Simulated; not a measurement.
# ReP3: the cost of one run

Computed with an electronic-structure code (DFT PBE, scalar-relativistic, plane waves, PAW, unless a step's input says otherwise).

## (1) The starting structure

It takes space group P-6m2 (No. 187, hexagonal). Conventional cell: a = 3.010 Å, b = 3.010 Å, c = 9.791 Å, α = 90.00°, β = 90.00°, γ = 120.00°. Re (site symmetry -6m2) has 6 Re at 3.01 Å and 6 P at 3.05 Å as nearest neighbours. P (site symmetry -6m2) has 12 P at 2.95 to 3.01 Å as nearest neighbours. P (site symmetry 3m) has 9 P at 2.95 to 3.01 Å and 3 Re at 3.05 Å as nearest neighbours.

Coordinates:

```cif
data_structure
_symmetry_space_group_name_H-M 'P-6m2'
_symmetry_Int_Tables_number 187
_cell_length_a 3.0102
_cell_length_b 3.0102
_cell_length_c 9.7905
_cell_angle_alpha 90.000
_cell_angle_beta 90.000
_cell_angle_gamma 120.000
_cell_volume 76.83
loop_
_atom_site_label
_atom_site_type_symbol
_atom_site_symmetry_multiplicity
_atom_site_Wyckoff_symbol
_atom_site_fract_x
_atom_site_fract_y
_atom_site_fract_z
_atom_site_occupancy
Re1 Re 1 f 0.66667 0.33333 0.50000 1
P1 P 1 c 0.33333 0.66667 0.00000 1
P2 P 2 g 0.00000 0.00000 0.75601 1
```

The cell is invented: species swapped into a database cell of Ce3Y (P-6m2, No. 187), with P on the Ce sites and Re on the Y sites. Lengths come from tabulated atomic sizes and are only a guess.

## (2) The guess as it stands, on a coarse mesh

input.yaml

```yaml
crystal:
  lattice:
    - [3.01022439, 0.0, 0.0]
    - [-1.50511219, 2.60693079, 0.0]
    - [0.0, 0.0, 9.79054247]
  atoms:
    - { symbol: Re, position: [0.66666667, 0.33333333, 0.5] }
    - { symbol: P, position: [0.33333333, 0.66666667, 0.0] }
    - { symbol: P, position: [0.0, 0.0, 0.75601] }
    - { symbol: P, position: [0.0, 0.0, 0.24399] }
basis:
  ecutwfc: 420
kpoints:
  mp_grid: { grid: [6, 6, 2] }
hamiltonian:
  xc: pbe
scf:
  occupations: { method: gaussian, width: 0.1 }
  lower_state_search: "off"
output:
  forces: true
  stress: true
  eigenvalues: true
```

Started as:

```console
$ dft run input.yaml --threads 1 --pin off --max-ram 2560MiB --backend cpu --events-out ev --progress --plain --runs-dir out
```

**Question.** How long does this run take on 1 thread of Arm Neoverse V1, shared host, and how much memory does it need?

About 2.3 s, with a peak of 0.32 GiB.
